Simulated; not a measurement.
# One shape, several levels: quartet GeH3O

Wanted: a comparison of 6 runs (UHF/3-21G, UB3LYP/6-31G*, U-r2SCAN0/def2-TZVP, U-wB97X/def2-TZVP, UCAM-B3LYP/def2-TZVP, RPA@PBE0/def2-TZVP) of quartet GeH3O. 

Program for the calculation: unnamed code.

53 further runs of the same task are left out: 1 that didn't finish, 52 set aside as unsound or not needed. Runs told in other sessions of the task aren't counted.

**1. The system as given**

GeH3O: 5 atoms, total charge 0, spin state quartet. As SMILES of the parent species, `[O][GeH3]`. The coordinates come from a PBE0-D4/def2-TZVP relaxation. That shape belongs to the parent species and isn't relaxed for this state.

Bond lengths: O1–Ge2 1.795 Å, Ge2–H3 1.536 Å, Ge2–H4 1.536 Å, Ge2–H5 1.537 Å. Angles: O1–Ge2–H3 109.7°, O1–Ge2–H4 109.7°, O1–Ge2–H5 102.4°, H3–Ge2–H4 111.5°, H3–Ge2–H5 111.6°, H4–Ge2–H5 111.6°.

**2. A single-point energy at UHF/3-21G (run 1)**

molecule.yaml

```yaml
crystal:
  periodic: [false, false, false]
  atoms:
    - {symbol: O, position_ang: [-1.443900, 0.418600, 0.777300]}
    - {symbol: Ge, position_ang: [0.072300, -0.056300, -0.056900]}
    - {symbol: H, position_ang: [-0.162200, -0.091200, -1.574700]}
    - {symbol: H, position_ang: [0.548000, -1.418100, 0.471500]}
    - {symbol: H, position_ang: [1.035700, 1.073400, 0.341400]}
basis:
  gaussian:
    orbitals: 3-21G-spherical.json
magnetization:
  spin_polarized: true
  initial_magnetization: 3
hamiltonian:
  xc: hf
accuracy: high
output:
  orbitals: {seedname: orbitals}
```

The basis set 3-21G is read from a file made from the Basis Set Exchange's data (not shown).

On the command line:

```bash
dft run molecule.yaml --threads 1 --pin off --max-ram 3480MiB --events-out events.jsonl --progress --plain --runs-dir runs
```

Log:

```text
Warning: RAYON_NUM_THREADS=1 ignored (pool sized by the plan → 1); use --threads N
Functional definition: HF
  name "HF"
  exchange = exact_x
  correlation = 0
621 factors; integrals over basis functions are off by at most 5.0e-9 eV
mean field evaluation 1: about -58264.7821 eV, gradient 1.0e1 eV
mean field evaluation 2: about -58264.8055 eV, gradient 1.0e1 eV
mean field evaluation 4: about -58266.7661 eV, gradient 2.7e0 eV
mean field evaluation 8: about -58267.0229 eV, gradient 2.6e-1 eV
mean field evaluation 16: about -58267.0258 eV, gradient 1.8e-8 eV
mean field evaluation 32: about -58266.2405 eV, gradient 3.0e0 eV
mean field evaluation 64: about -58255.9349 eV, gradient 1.5e1 eV
mean field -58267.02577617 eV, -2141.2737024658 hartree, gradient 1.8e-8 eV, S^2 3.756838; 0 other end points of the search recorded, 0 dependent functions left out
reference -58267.02577617 eV, -2141.2737024658 hartree; 23, 20 occupied and 14, 17 virtual orbitals, 621 factors
Total energy: -58267.02577617 eV, -2141.2737024658 hartree
```

It took 0.79 s on 1 thread of Arm Neoverse V1, shared host.

**3. A single-point energy at UB3LYP/6-31G(d) (Cartesian functions) (run 2)**

run.yaml

```yaml
crystal:
  periodic: [false, false, false]
  atoms:
    - {symbol: O, position_ang: [-1.443900, 0.418600, 0.777300]}
    - {symbol: Ge, position_ang: [0.072300, -0.056300, -0.056900]}
    - {symbol: H, position_ang: [-0.162200, -0.091200, -1.574700]}
    - {symbol: H, position_ang: [0.548000, -1.418100, 0.471500]}
    - {symbol: H, position_ang: [1.035700, 1.073400, 0.341400]}
basis:
  gaussian: {orbitals: "6-31G*"}
magnetization: {spin_polarized: true, initial_magnetization: 3}
hamiltonian: {xc: {name: B3LYP}}
accuracy: high
output: {orbitals: {seedname: orbitals}}
```

On the command line:

```bash
dft run run.yaml --threads 1 --pin off --max-ram 3480MiB --events-out events.jsonl --progress --plain --runs-dir runs
```

Log:

```text
Warning: RAYON_NUM_THREADS=1 ignored (pool sized by the plan → 1); use --threads N
Functional definition: B3LYP
  name "B3LYP"
  parameter a0 = 0.2
  parameter ax = 0.72
  parameter ac = 0.81
  exchange = (1 - a0 - ax)*slater_x + ax*b88_x + a0*exact_x
  correlation = (1 - ac)*vwn_rpa_c + ac*lyp_c
1076 factors; integrals over basis functions are off by at most 3.9e-9 eV
mean field evaluation 1: about -58597.4630 eV, gradient 2.0e1 eV
mean field evaluation 2: about -58591.0692 eV, gradient 4.2e1 eV
mean field evaluation 4: about -58599.1231 eV, gradient 4.5e0 eV
mean field evaluation 8: about -58599.3119 eV, gradient 1.0e-1 eV
mean field evaluation 16: about -58599.3120 eV, gradient 5.3e-4 eV
mean field evaluation 32: about -58598.9703 eV, gradient 3.1e0 eV
mean field -58599.31198475 eV, -2153.4849953992 hartree, gradient 8.9e-8 eV, S^2 3.760204; 2 other end points of the search recorded, 0 dependent functions left out
reference -58599.31202083 eV, -2153.4849967253 hartree; 23, 20 occupied and 33, 36 virtual orbitals, 1076 factors
Total energy: -58599.31202083 eV, -2153.4849967253 hartree
```

It took 7.8 s on 1 thread of Arm Neoverse V1, shared host; peak memory 0.21 GiB.

**4. A single-point energy at U-r2SCAN0/def2-TZVP (run 3)**

Edit molecule.yaml of step 2 so:

```diff
@@ -9,11 +9,6 @@
 basis:
-  gaussian:
-    orbitals: 3-21G-spherical.json
-magnetization:
-  spin_polarized: true
-  initial_magnetization: 3
-hamiltonian:
-  xc: hf
+  gaussian: {orbitals: def2-TZVP}
+magnetization: {spin_polarized: true, initial_magnetization: 3}
+hamiltonian: {xc: {name: r2SCAN0}}
 accuracy: high
-output:
-  orbitals: {seedname: orbitals}
+output: {orbitals: {seedname: orbitals}}
```

On the command line:

```bash
dft run molecule.yaml --threads 1 --pin off --max-ram 3480MiB --events-out events.jsonl --progress --plain --runs-dir runs
```

Log:

```text
Warning: RAYON_NUM_THREADS=1 ignored (pool sized by the plan → 1); use --threads N
Functional definition: r2SCAN0
  name "r2SCAN0"
  parameter a = 0.25
  parameter k0 = 0.174
  parameter k1 = 0.065
  parameter a1 = 4.9479
  exchange = (1 - a)*r2scan_x(k0 = k0, k1 = k1, a1 = a1) + a*exact_x
  correlation = r2scan_c
1610 factors; integrals over basis functions are off by at most 4.7e-9 eV
mean field evaluation 1: about -58602.8627 eV, gradient 1.8e1 eV
mean field evaluation 2: about -58599.4101 eV, gradient 3.4e1 eV
mean field evaluation 4: about -58604.3549 eV, gradient 3.7e0 eV
mean field evaluation 8: about -58604.5072 eV, gradient 3.7e-1 eV
mean field evaluation 16: about -58604.5081 eV, gradient 2.1e-3 eV
mean field evaluation 32: about -58604.5081 eV, gradient 5.8e-6 eV
mean field -58604.50805453 eV, -2153.6759474418 hartree, gradient 6.5e-8 eV, S^2 3.765320; 6 other end points of the search recorded, 0 dependent functions left out
reference -58604.50805616 eV, -2153.6759475018 hartree; 23, 20 occupied and 74, 77 virtual orbitals, 1610 factors
Total energy: -58604.50805616 eV, -2153.6759475018 hartree
```

Wall time 38 s (1 thread of Arm Neoverse V1, shared host); peak memory 0.45 GiB.

Runs 4 to 5 aren't shown in full; the table further down has their settings and results.

**5. The energy at RPA@PBE0/def2-TZVP (run 6)**

job.yaml

```yaml
basis:
  gaussian:
    orbitals: def2-TZVP
crystal:
  periodic: [false, false, false]
  atoms:
    - {symbol: O, position_ang: [-1.443900, 0.418600, 0.777300]}
    - {symbol: Ge, position_ang: [0.072300, -0.056300, -0.056900]}
    - {symbol: H, position_ang: [-0.162200, -0.091200, -1.574700]}
    - {symbol: H, position_ang: [0.548000, -1.418100, 0.471500]}
    - {symbol: H, position_ang: [1.035700, 1.073400, 0.341400]}
magnetization:
  spin_polarized: true
  initial_magnetization: 3
accuracy: high
hamiltonian:
  xc: pbe0
correlation:
  method: rpa
  frozen_orbitals: {Ge: 9, H: 0, O: 1}
```

On the command line:

```bash
dft run job.yaml --threads 1 --pin off --max-ram 3480MiB --events-out events.jsonl --progress --plain --runs-dir runs
```

Log:

```text
Warning: RAYON_NUM_THREADS=1 ignored (pool sized by the plan → 1); use --threads N
Functional definition: PBE0
  name "PBE0"
[... 1 set-up line as earlier in the session ...]
  parameter kappa = 0.804
  parameter beta = 0.06672455060314922
  exchange = (1 - a)*pbe_x(kappa = kappa, mu = beta*pi^2/3) + a*exact_x
  correlation = pbe_c(beta = beta)
1610 factors; integrals over basis functions are off by at most 4.7e-9 eV
mean field evaluation 1: about -58595.5657 eV, gradient 2.0e1 eV
mean field evaluation 2: about -58595.6468 eV, gradient 2.0e1 eV
mean field evaluation 4: about -58597.1056 eV, gradient 3.5e0 eV
mean field evaluation 8: about -58597.2110 eV, gradient 5.2e-1 eV
mean field evaluation 16: about -58597.2134 eV, gradient 3.2e-3 eV
mean field evaluation 32: about -58597.2134 eV, gradient 2.7e-6 eV
mean field -58597.21342261 eV, -2153.4078746631 hartree, gradient 7.7e-8 eV, S^2 3.761543; 5 other end points of the search recorded, 0 dependent functions left out
10 core orbitals not correlated: weight in the atoms' cores, before any rotation towards them, 1.000 or more for the frozen orbitals, at most 0.000 for the correlated occupied ones
reference -58550.37462348 eV, -2151.6865805434 hartree; 13, 10 occupied and 74, 77 virtual orbitals, 1610 factors
Total energy: -58569.02245230 eV, -2152.3718756127 hartree
```

It took 26 s on 1 thread of Arm Neoverse V1, shared host; peak memory 0.36 GiB.

**6. The series**

```tsv
run	level	Cartesian functions	frozen core orbitals	energy (Eh)	HOMO energy (eV)	⟨S²⟩	wall time
1	UHF/3-21G	no	–	-2141.273702	-4.09	3.757	0.79 s
2	UB3LYP/6-31G* (Cartesian functions)	yes	–	-2153.484997	-2.24	3.760	7.8 s
3	U-r2SCAN0/def2-TZVP	no	–	-2153.675948	-2.57	3.765	38 s
4	U-wB97X/def2-TZVP	no	–	-2153.760344	-4.22	3.765	67 s
5	UCAM-B3LYP/def2-TZVP	no	–	-2153.840920	-3.42	3.764	22 s
6	RPA@PBE0/def2-TZVP	no	10	-2152.371876	–	3.762	26 s
```

**7. What came out**

```
                                quantity           value
                     run 6: total energy  -2152.37188 Eh
 run 6: RPA correlation energy (valence)      -685.3 mEh
run 6: ⟨S²⟩ of the reference determinant           3.762
```

What this shows: Totals of different functionals can't be ranked against each other. All runs together took 2.7 min, the longest 67 s.
